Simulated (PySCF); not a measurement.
**C₂H₇AlFN: core binding energies at several levels of theory**

Aim: compute the core binding energies of C₂H₇AlFN (`C[N](C)[AlH][F]`) at several levels, and see how far they spread and what each costs.

Computed with PySCF 2.14.0, with density-fitted response routines of our own, on a single molecule in the gas phase. Atoms are numbered from 0 throughout.

### 1 Starting geometry

12 atoms, charge 0, multiplicity 1; geometry from: GFN2-xTB. The atoms were then displaced at random by about 0.01 Å, so the start is not that level's minimum.

Bonds of the start (Å): C0–N1 1.45, N1–C2 1.46, N1–Al3 1.83, Al3–F4 1.62, C0–H5 1.12, C0–H6 1.07, C0–H7 1.09, C2–H8 1.06, C2–H9 1.10, C2–H10 1.10, Al3–H11 1.51.

### 2 Geometry optimisation at PBE0-D3(BJ)/def2-SVP

The job: settings as JSON, then the geometry in Å.

```
{"job": {"xc": "PBE0", "basis": "def2-SVP", "d3": "d3bj", "grid": 1, "shake": 0.01, "kind": "geom"}, "charge": 0, "multiplicity": 1}
C     -0.833970    -1.113390    -0.003090
N      0.049960     0.036390    -0.004880
C     -0.644750     1.320690     0.030750
Al     1.851290    -0.276560    -0.050160
F      2.965350     0.893060    -0.060660
H     -1.519770    -1.056580    -0.882650
H     -0.256080    -2.008570    -0.040640
H     -1.460820    -1.096310     0.889510
H     -1.277810     1.458240    -0.813530
H     -1.242790     1.410820     0.951970
H      0.111350     2.117550     0.051800
H      2.297730    -1.713610    -0.077460
```

The run is started by

```
$ OMP_NUM_THREADS=1 python probes_run.py task.json out
```

The driver reads the jobs from task.json and runs them one after another.

What it wrote:

```text
step   0  E = -476.90882912  max force = 0.051763
step   1  E = -476.91645681  max force = 0.008741
step   2  E = -476.91741239  max force = 0.004150
step   3  E = -476.91763524  max force = 0.002626
step   4  E = -476.91771004  max force = 0.001610
step   5  E = -476.91776399  max force = 0.001452
step   6  E = -476.91780513  max force = 0.001210
step   7  E = -476.91782031  max force = 0.000743
step   8  E = -476.91783203  max force = 0.000629
step   9  E = -476.91784558  max force = 0.001144
step  10  E = -476.91785742  max force = 0.001085
step  11  E = -476.91786992  max force = 0.000495
step  12  E = -476.91788245  max force = 0.000637
step  13  E = -476.91789416  max force = 0.000943
step  14  E = -476.91790349  max force = 0.000658
step  15  E = -476.91790760  max force = 0.000166
optimisation converged
```

It took 60 s on 1 thread of Arm Neoverse V1, shared host; peak memory 0.45 GiB.

Along the way:

```
step  energy from step 0 (eV)  largest force component (eV/Å)
   0                   0.0000                          2.6618
   1                  -0.2076                          0.4495
   2                  -0.2336                          0.2134
   3                  -0.2396                          0.1350
   4                  -0.2417                          0.0828
   5                  -0.2431                          0.0747
   6                  -0.2442                          0.0622
   7                  -0.2447                          0.0382
   8                  -0.2450                          0.0323
   9                  -0.2454                          0.0588
  10                  -0.2457                          0.0558
  11                  -0.2460                          0.0255
  12                  -0.2464                          0.0328
  13                  -0.2467                          0.0485
  14                  -0.2469                          0.0338
  15                  -0.2470                          0.0085
```

Close pairs (by a distance rule), those that changed most:

```
   bond  before (Å)  after (Å)  change (Å)
Al3–H11       1.505      1.573      +0.068
 N1–Al3       1.829      1.772      -0.057
 Al3–F4       1.615      1.667      +0.052
  C2–H8       1.064      1.108      +0.044
  C0–H6       1.066      1.102      +0.036
  N1–C2       1.461      1.443      -0.018
  C0–H7       1.091      1.108      +0.017
  C0–N1       1.450      1.441      -0.009
```

The next job starts from the end point, and lists it.

```
                         at the end point                value
  point group (found at 0.08 Å tolerance)                   Cs
rotational constants (GHz, main isotopes)  7.202, 2.530, 1.918
                        dipole moment (D)                 1.96
```

### 3 X-ray photoelectron lines: SCAN, X2C

The job: settings as JSON, then the geometry in Å.

```
{"job": {"kind": "xps"}, "charge": 0, "multiplicity": 1}
C     -0.882022    -1.104792    -0.048838
N      0.062389    -0.017348     0.001573
C     -0.553218     1.286493    -0.049372
Al     1.811453    -0.274670     0.122188
F      2.775978     1.084903     0.162017
H     -1.481100    -1.089791    -0.980757
H     -0.366253    -2.077829    -0.004899
H     -1.598297    -1.071849     0.795920
H     -1.140920     1.428091    -0.977740
H     -1.246272     1.448364     0.799778
H      0.209961     2.078473    -0.012755
H      2.445508    -1.713031     0.186678
```

Method: delta-SCF UKS SCAN, pcX-2 on the ionised atom, pcseg-1 elsewhere, spin-free X2C.

What it wrote:

```text
ground state, core basis on atom 0 (C), 140 functions
  cycle   1  E = -477.83681379  |g| = 7.18e-01
  cycle   2  E = -477.54830082  |g| = 1.40e+00
  cycle   3  E = -477.93911272  |g| = 1.07e-01
  cycle   4  E = -477.94143125  |g| = 5.41e-02
  cycle   5  E = -477.94196875  |g| = 2.00e-02
  cycle   6  E = -477.94203987  |g| = 7.82e-03
  cycle   7  E = -477.94205375  |g| = 1.02e-03
  cycle   8  E = -477.94205635  |g| = 3.38e-04
  E(ground) = -477.97491399 Eh
hole in C 1s of atom 0
  cycle   1  E = -466.67012308  |g| = 1.50e+00
  cycle   2  E = -465.96055720  |g| = 1.85e+00
  cycle   3  E = -467.18252090  |g| = 3.31e-01
  cycle   4  E = -467.21989450  |g| = 1.28e-01
  cycle   5  E = -467.22452232  |g| = 6.67e-02
  cycle   6  E = -467.22590413  |g| = 1.72e-02
  cycle   7  E = -467.22601975  |g| = 7.24e-03
  cycle   8  E = -467.22605448  |g| = 2.83e-03
  cycle   9  E = -467.22605767  |g| = 2.01e-03
  cycle  10  E = -467.22606134  |g| = 9.88e-04
  cycle  11  E = -467.22606240  |g| = 1.22e-04
  E(ion) = -467.25802656 Eh   <S^2> = 0.7711   hole on atom = 1.000   binding energy = 291.621 eV
ground state, core basis on atom 1 (N), 140 functions
  cycle   1  E = -477.95745755  |g| = 7.41e-02
  cycle   2  E = -477.95742411  |g| = 2.46e-02
  cycle   3  E = -477.95734221  |g| = 3.21e-02
  cycle   4  E = -477.95754580  |g| = 6.28e-03
  cycle   5  E = -477.95755887  |g| = 9.42e-04
  cycle   6  E = -477.95755758  |g| = 2.01e-04
  E(ground) = -477.98903791 Eh
hole in N 1s of atom 1
  cycle   1  E = -462.38236968  |g| = 1.87e+00
  cycle   2  E = -461.58455867  |g| = 2.19e+00
  cycle   3  E = -463.04442703  |g| = 4.14e-01
  cycle   4  E = -463.08907663  |g| = 2.03e-01
  cycle   5  E = -463.10050946  |g| = 8.71e-02
  cycle   6  E = -463.10302271  |g| = 9.54e-03
  cycle   7  E = -463.10305961  |g| = 4.94e-03
  cycle   8  E = -463.10307419  |g| = 1.25e-03
  cycle   9  E = -463.10307401  |g| = 3.26e-04
  E(ion) = -463.13375118 Eh   <S^2> = 0.7662   hole on atom = 1.000   binding energy = 404.233 eV
ground state, core basis on atom 3 (Al), 151 functions
  cycle   1  E = -478.01972316  |g| = 2.42e-01
  cycle   2  E = -478.01983764  |g| = 4.92e-02
  cycle   3  E = -478.01977949  |g| = 4.52e-02
  cycle   4  E = -478.02002461  |g| = 1.67e-02
  cycle   5  E = -478.02006786  |g| = 1.29e-03
  cycle   6  E = -478.02006662  |g| = 4.15e-04
  E(ground) = -478.01731684 Eh
hole in Al 1s of atom 3
  cycle   1  E = -419.43314571  |g| = 3.97e+00
  cycle   2  E = -419.39388227  |g| = 2.09e+00
  cycle   3  E = -419.91989213  |g| = 9.77e-01
  cycle   4  E = -420.32882569  |g| = 4.52e-01
  cycle   5  E = -420.41126493  |g| = 1.34e-01
  cycle   6  E = -420.41763941  |g| = 8.10e-02
  cycle   7  E = -420.42005162  |g| = 2.80e-02
  cycle   8  E = -420.42035774  |g| = 7.74e-03
  cycle   9  E = -420.42039300  |g| = 2.19e-03
  cycle  10  E = -420.42040512  |g| = 1.63e-03
  cycle  11  E = -420.42042041  |g| = 1.24e-03
  cycle  12  E = -420.42043813  |g| = 9.59e-04
  cycle  13  E = -420.42044001  |g| = 3.07e-04
  E(ion) = -420.42188144 Eh   <S^2> = 0.7620   hole on atom = 1.000   binding energy = 1567.252 eV
hole in Al 2p of atom 3
  cycle   1  E = -474.76868417  |g| = 1.07e+00
  cycle   2  E = -474.54669643  |g| = 1.06e+00
  cycle   3  E = -474.87669048  |g| = 5.38e-01
  cycle   4  E = -475.02750456  |g| = 1.28e-01
  cycle   5  E = -475.03326408  |g| = 6.97e-02
  cycle   6  E = -475.03452230  |g| = 4.43e-02
  cycle   7  E = -475.03551833  |g| = 1.14e-02
  cycle   8  E = -475.03562244  |g| = 5.44e-03
  cycle   9  E = -475.03568179  |g| = 3.46e-03
  cycle  10  E = -475.03574230  |g| = 2.38e-03
  cycle  11  E = -475.03575628  |g| = 6.52e-04
  cycle  12  E = -475.03575636  |g| = 2.85e-04
  E(ion) = -475.04079736 Eh   <S^2> = 0.7897   hole on atom = 1.003   binding energy = 80.995 eV
  2p3/2 = 80.597 eV   2p1/2 = 81.119 eV
ground state, core basis on atom 4 (F), 140 functions
  cycle   1  E = -477.98671204  |g| = 1.25e-01
  cycle   2  E = -477.98572397  |g| = 9.96e-02
  cycle   3  E = -477.98633131  |g| = 7.34e-02
  cycle   4  E = -477.98710691  |g| = 6.36e-03
  cycle   5  E = -477.98711600  |g| = 1.97e-03
  cycle   6  E = -477.98711909  |g| = 1.56e-04
  E(ground) = -478.02272852 Eh
hole in F 1s of atom 4
  cycle   1  E = -451.68321048  |g| = 2.58e+00
  cycle   2  E = -451.69001512  |g| = 2.08e+00
  cycle   3  E = -452.50665846  |g| = 3.89e-01
  cycle   4  E = -452.37939107  |g| = 5.90e-01
  cycle   5  E = -452.57009522  |g| = 4.54e-02
  cycle   6  E = -452.57131124  |g| = 2.26e-02
  cycle   7  E = -452.57156651  |g| = 6.49e-03
  cycle   8  E = -452.57159223  |g| = 1.20e-03
  cycle   9  E = -452.57159477  |g| = 3.15e-04
  E(ion) = -452.61470819 Eh   <S^2> = 0.7566   hole on atom = 1.000   binding energy = 691.387 eV
```

Wall time 26 s (1 thread of Arm Neoverse V1, shared host); peak memory 0.54 GiB.

The holes in one table. −ε is the ground-state orbital energy:

```
       hole  stands for                  environment  ΔSCF (eV; 2p as the shell's mean)  −ε (eV)   ⟨S²⟩
  C1s on C0      C0, C2    methyl carbon bonded to N                             291.62    274.4  0.771
  N1s on N1          N1   nitrogen bonded to 2 C, Al                             404.23    385.7  0.766
Al1s on Al3         Al3  aluminium bonded to F, N, H                            1567.25   1518.1  0.762
Al2p on Al3         Al3  aluminium bonded to F, N, H                              80.77     70.7  0.790
  F1s on F4          F4        fluorine bonded to Al                             691.39    665.3  0.757
```

Each hole run stands for the others of its class of like atoms.

With the spin-orbit splitting: Al3 2p3/2 80.60, 2p1/2 81.12 eV. The table gives each 2p level as the mean over the whole 2p shell (two parts 2p3/2, one part 2p1/2), which differs a little from the single hole in the log.

### 4 X-ray photoelectron lines: B3LYP, X2C

The job, as its differences from that of step 3:

```diff
@@ -1,2 +1,2 @@
-{"job": {"kind": "xps"}, "charge": 0, "multiplicity": 1}
+{"job": {"kind": "xps", "xc": "B3LYP"}, "charge": 0, "multiplicity": 1}
 C     -0.882022    -1.104792    -0.048838
```

Level: delta-SCF UKS B3LYP, pcX-2 on the ionised atom, pcseg-1 elsewhere, spin-free X2C.

What it wrote:

```text
ground state, core basis on atom 0 (C), 140 functions
  cycle   1  E = -477.98549847  |g| = 6.69e-01
  cycle   2  E = -477.81265701  |g| = 1.19e+00
  cycle   3  E = -478.07479262  |g| = 5.87e-02
  cycle   4  E = -478.07533354  |g| = 3.49e-02
  cycle   5  E = -478.07557691  |g| = 9.18e-03
  cycle   6  E = -478.07558871  |g| = 3.93e-03
  cycle   7  E = -478.07559338  |g| = 3.67e-04
  E(ground) = -478.07580090 Eh
hole in C 1s of atom 0
  cycle   1  E = -466.80661589  |g| = 1.51e+00
  cycle   2  E = -466.28521936  |g| = 1.74e+00
  cycle   3  E = -467.32677585  |g| = 2.68e-01
  cycle   4  E = -467.35310358  |g| = 7.79e-02
  cycle   5  E = -467.35525593  |g| = 3.33e-02
  cycle   6  E = -467.35569814  |g| = 7.48e-03
  cycle   7  E = -467.35572182  |g| = 2.39e-03
  cycle   8  E = -467.35572664  |g| = 8.87e-04
  cycle   9  E = -467.35572706  |g| = 5.41e-04
  cycle  10  E = -467.35572787  |g| = 2.31e-04
  E(ion) = -467.35587702 Eh   <S^2> = 0.7604   hole on atom = 1.000   binding energy = 291.704 eV
ground state, core basis on atom 1 (N), 140 functions
  cycle   1  E = -478.08920127  |g| = 5.45e-02
  cycle   2  E = -478.08905014  |g| = 3.50e-02
  cycle   3  E = -478.08910684  |g| = 3.08e-02
  cycle   4  E = -478.08930249  |g| = 2.29e-03
  cycle   5  E = -478.08930255  |g| = 5.04e-04
  cycle   6  E = -478.08930380  |g| = 9.56e-05
  E(ground) = -478.08942196 Eh
hole in N 1s of atom 1
  cycle   1  E = -462.52312427  |g| = 1.88e+00
  cycle   2  E = -461.86228506  |g| = 2.14e+00
  cycle   3  E = -463.20259869  |g| = 3.19e-01
  cycle   4  E = -463.23216294  |g| = 1.25e-01
  cycle   5  E = -463.23653480  |g| = 5.16e-02
  cycle   6  E = -463.23740823  |g| = 6.10e-03
  cycle   7  E = -463.23742431  |g| = 2.30e-03
  cycle   8  E = -463.23742752  |g| = 4.87e-04
  E(ion) = -463.23746580 Eh   <S^2> = 0.7590   hole on atom = 1.000   binding energy = 404.142 eV
ground state, core basis on atom 3 (Al), 151 functions
  cycle   1  E = -478.12689596  |g| = 1.40e-01
  cycle   2  E = -478.12692877  |g| = 4.55e-02
  cycle   3  E = -478.12685095  |g| = 4.25e-02
  cycle   4  E = -478.12719153  |g| = 1.17e-02
  cycle   5  E = -478.12721878  |g| = 1.29e-03
  cycle   6  E = -478.12722000  |g| = 1.93e-04
  E(ground) = -478.12720216 Eh
hole in Al 1s of atom 3
  cycle   1  E = -419.56751069  |g| = 4.02e+00
  cycle   2  E = -419.73592485  |g| = 2.00e+00
  cycle   3  E = -420.19627784  |g| = 8.78e-01
  cycle   4  E = -420.48380700  |g| = 4.39e-01
  cycle   5  E = -420.56404848  |g| = 1.21e-01
  cycle   6  E = -420.56926556  |g| = 5.84e-02
  cycle   7  E = -420.57039682  |g| = 1.21e-02
  cycle   8  E = -420.57045873  |g| = 3.24e-03
  cycle   9  E = -420.57046300  |g| = 6.17e-04
  cycle  10  E = -420.57046510  |g| = 2.98e-04
  E(ion) = -420.57042361 Eh   <S^2> = 0.7527   hole on atom = 1.000   binding energy = 1566.200 eV
hole in Al 2p of atom 3
  cycle   1  E = -474.88353773  |g| = 1.08e+00
  cycle   2  E = -474.83006134  |g| = 9.35e-01
  cycle   3  E = -475.05813779  |g| = 4.28e-01
  cycle   4  E = -475.14419412  |g| = 9.78e-02
  cycle   5  E = -475.14748341  |g| = 4.99e-02
  cycle   6  E = -475.14832391  |g| = 1.90e-02
  cycle   7  E = -475.14848973  |g| = 3.71e-03
  cycle   8  E = -475.14850023  |g| = 1.53e-03
  cycle   9  E = -475.14850734  |g| = 7.64e-04
  cycle  10  E = -475.14851053  |g| = 3.12e-04
  E(ion) = -475.14846552 Eh   <S^2> = 0.7606   hole on atom = 1.003   binding energy = 81.056 eV
  2p3/2 = 80.795 eV   2p1/2 = 81.239 eV
ground state, core basis on atom 4 (F), 140 functions
  cycle   1  E = -478.12774286  |g| = 8.29e-02
  cycle   2  E = -478.12755561  |g| = 4.57e-02
  cycle   3  E = -478.12756355  |g| = 4.46e-02
  cycle   4  E = -478.12790452  |g| = 3.03e-03
  cycle   5  E = -478.12790545  |g| = 1.18e-03
  cycle   6  E = -478.12790608  |g| = 8.46e-05
  E(ground) = -478.12711452 Eh
hole in F 1s of atom 4
  cycle   1  E = -451.83154502  |g| = 2.60e+00
  cycle   2  E = -451.93212799  |g| = 2.05e+00
  cycle   3  E = -452.70292160  |g| = 2.83e-01
  cycle   4  E = -452.67060760  |g| = 3.48e-01
  cycle   5  E = -452.72969283  |g| = 1.92e-02
  cycle   6  E = -452.72985453  |g| = 8.77e-03
  cycle   7  E = -452.72989133  |g| = 1.38e-03
  cycle   8  E = -452.72989255  |g| = 2.61e-04
  E(ion) = -452.72862476 Eh   <S^2> = 0.7544   hole on atom = 1.000   binding energy = 691.128 eV
```

It took 29 s on 1 thread of Arm Neoverse V1, shared host; peak memory 0.62 GiB.

The holes in one table. −ε is the ground-state orbital energy:

```csv
hole,stands for,environment,ΔSCF (eV; 2p as the shell's mean),−ε (eV),⟨S²⟩
C1s on C0,"C0, C2",methyl carbon bonded to N,291.70,277.7,0.760
N1s on N1,N1,"nitrogen bonded to 2 C, Al",404.14,389.4,0.759
Al1s on Al3,Al3,"aluminium bonded to F, N, H",1566.20,1527.3,0.753
Al2p on Al3,Al3,"aluminium bonded to F, N, H",80.94,72.9,0.761
F1s on F4,F4,fluorine bonded to Al,691.13,670.9,0.754
```

Each hole run stands for the others of its class of like atoms.

With the spin-orbit splitting: Al3 2p3/2 80.80, 2p1/2 81.24 eV. The table gives each 2p level as the mean over the whole 2p shell (two parts 2p3/2, one part 2p1/2), which differs a little from the single hole in the log.

### 5 Core-electron binding energies: PBE0, X2C

The job, as its differences from that of step 4:

```diff
@@ -1,2 +1,2 @@
-{"job": {"kind": "xps", "xc": "B3LYP"}, "charge": 0, "multiplicity": 1}
+{"job": {"kind": "xps", "xc": "PBE0"}, "charge": 0, "multiplicity": 1}
 C     -0.882022    -1.104792    -0.048838
```

With the program's defaults for keys left out, this is: delta-SCF UKS PBE0, pcX-2 on the ionised atom, pcseg-1 elsewhere, spin-free X2C.

What it wrote:

```text
ground state, core basis on atom 0 (C), 140 functions
  cycle   1  E = -477.59272938  |g| = 6.08e-01
  cycle   2  E = -477.49222384  |g| = 9.80e-01
  cycle   3  E = -477.66573044  |g| = 4.13e-02
  cycle   4  E = -477.66599780  |g| = 2.30e-02
  cycle   5  E = -477.66611503  |g| = 4.21e-03
  cycle   6  E = -477.66611682  |g| = 1.09e-03
  cycle   7  E = -477.66611824  |g| = 5.04e-04
  cycle   8  E = -477.66611718  |g| = 7.78e-05
  E(ground) = -477.66622297 Eh
hole in C 1s of atom 0
  cycle   1  E = -466.41959320  |g| = 1.51e+00
  cycle   2  E = -466.04425793  |g| = 1.61e+00
  cycle   3  E = -466.94106894  |g| = 2.56e-01
  cycle   4  E = -466.96563179  |g| = 6.72e-02
  cycle   5  E = -466.96730761  |g| = 2.75e-02
  cycle   6  E = -466.96762894  |g| = 6.16e-03
  cycle   7  E = -466.96764723  |g| = 2.37e-03
  cycle   8  E = -466.96765264  |g| = 8.88e-04
  cycle   9  E = -466.96765365  |g| = 2.37e-04
  E(ion) = -466.96767767 Eh   <S^2> = 0.7636   hole on atom = 1.000   binding energy = 291.122 eV
ground state, core basis on atom 1 (N), 140 functions
  cycle   1  E = -477.68060020  |g| = 7.41e-02
  cycle   2  E = -477.68050751  |g| = 3.12e-02
  cycle   3  E = -477.68045773  |g| = 3.50e-02
  cycle   4  E = -477.68070576  |g| = 2.70e-03
  cycle   5  E = -477.68070912  |g| = 3.69e-04
  E(ground) = -477.68071502 Eh
hole in N 1s of atom 1
  cycle   1  E = -462.12773350  |g| = 1.88e+00
  cycle   2  E = -461.61014262  |g| = 2.02e+00
  cycle   3  E = -462.81179627  |g| = 3.02e-01
  cycle   4  E = -462.83994680  |g| = 1.02e-01
  cycle   5  E = -462.84289211  |g| = 4.36e-02
  cycle   6  E = -462.84352094  |g| = 5.10e-03
  cycle   7  E = -462.84353377  |g| = 2.26e-03
  cycle   8  E = -462.84353756  |g| = 5.58e-04
  cycle   9  E = -462.84353738  |g| = 1.04e-04
  E(ion) = -462.84344315 Eh   <S^2> = 0.7614   hole on atom = 1.000   binding energy = 403.743 eV
ground state, core basis on atom 3 (Al), 151 functions
  cycle   1  E = -477.71812210  |g| = 1.79e-01
  cycle   2  E = -477.71808718  |g| = 4.37e-02
  cycle   3  E = -477.71783977  |g| = 5.25e-02
  cycle   4  E = -477.71841788  |g| = 7.43e-03
  cycle   5  E = -477.71842648  |g| = 9.99e-04
  cycle   6  E = -477.71842700  |g| = 1.64e-04
  E(ground) = -477.71842790 Eh
hole in Al 1s of atom 3
  cycle   1  E = -419.18742790  |g| = 4.02e+00
  cycle   2  E = -419.52106923  |g| = 1.85e+00
  cycle   3  E = -419.91102362  |g| = 7.65e-01
  cycle   4  E = -420.12681182  |g| = 3.79e-01
  cycle   5  E = -420.18747661  |g| = 9.72e-02
  cycle   6  E = -420.19098168  |g| = 4.12e-02
  cycle   7  E = -420.19154546  |g| = 8.81e-03
  cycle   8  E = -420.19157973  |g| = 2.29e-03
  cycle   9  E = -420.19158343  |g| = 6.51e-04
  cycle  10  E = -420.19158465  |g| = 3.85e-04
  E(ion) = -420.19157710 Eh   <S^2> = 0.7530   hole on atom = 1.000   binding energy = 1565.385 eV
hole in Al 2p of atom 3
  cycle   1  E = -474.48543678  |g| = 1.07e+00
  cycle   2  E = -474.50531637  |g| = 8.42e-01
  cycle   3  E = -474.68645313  |g| = 3.62e-01
  cycle   4  E = -474.74689017  |g| = 8.60e-02
  cycle   5  E = -474.74951460  |g| = 4.14e-02
  cycle   6  E = -474.75012793  |g| = 1.43e-02
  cycle   7  E = -474.75022836  |g| = 3.20e-03
  cycle   8  E = -474.75024396  |g| = 1.80e-03
  cycle   9  E = -474.75025797  |g| = 1.01e-03
  cycle  10  E = -474.75026514  |g| = 3.94e-04
  E(ion) = -474.75025264 Eh   <S^2> = 0.7669   hole on atom = 1.003   binding energy = 80.768 eV
  2p3/2 = 80.508 eV   2p1/2 = 80.950 eV
ground state, core basis on atom 4 (F), 140 functions
  cycle   1  E = -477.71872425  |g| = 1.10e-01
  cycle   2  E = -477.71859235  |g| = 4.19e-02
  cycle   3  E = -477.71847710  |g| = 4.92e-02
  cycle   4  E = -477.71887773  |g| = 2.40e-03
  cycle   5  E = -477.71887839  |g| = 9.09e-04
  cycle   6  E = -477.71887910  |g| = 6.29e-05
  E(ground) = -477.71812842 Eh
hole in F 1s of atom 4
  cycle   1  E = -451.44321965  |g| = 2.60e+00
  cycle   2  E = -451.64151976  |g| = 1.94e+00
  cycle   3  E = -452.32800993  |g| = 2.34e-01
  cycle   4  E = -452.31712225  |g| = 2.40e-01
  cycle   5  E = -452.34477364  |g| = 1.38e-02
  cycle   6  E = -452.34484943  |g| = 6.33e-03
  cycle   7  E = -452.34486837  |g| = 9.22e-04
  cycle   8  E = -452.34486876  |g| = 2.45e-04
  E(ion) = -452.34372446 Eh   <S^2> = 0.7549   hole on atom = 1.000   binding energy = 690.473 eV
```

It took 28 s on 1 thread of Arm Neoverse V1, shared host; peak memory 0.63 GiB.

Binding energies by hole, beside the orbital energy of the ground state; the difference holds orbital relaxation and, for a density functional, its self-interaction error:

| hole | stands for | environment | ΔSCF (eV; 2p as the shell's mean) | −ε (eV) | ⟨S²⟩ |
| --- | --- | --- | --- | --- | --- |
| C1s on C0 | C0, C2 | methyl carbon bonded to N | 291.12 | 279.1 | 0.764 |
| N1s on N1 | N1 | nitrogen bonded to 2 C, Al | 403.74 | 391.3 | 0.761 |
| Al1s on Al3 | Al3 | aluminium bonded to F, N, H | 1565.39 | 1530.8 | 0.753 |
| Al2p on Al3 | Al3 | aluminium bonded to F, N, H | 80.66 | 73.6 | 0.767 |
| F1s on F4 | F4 | fluorine bonded to Al | 690.47 | 673.2 | 0.755 |

Each hole run stands for the others of its class of like atoms.

With the spin-orbit splitting: Al3 2p3/2 80.51, 2p1/2 80.95 eV. The table gives each 2p level as the mean over the whole 2p shell (two parts 2p3/2, one part 2p1/2), which differs a little from the single hole in the log.

(Continued in part 2 of 3.)
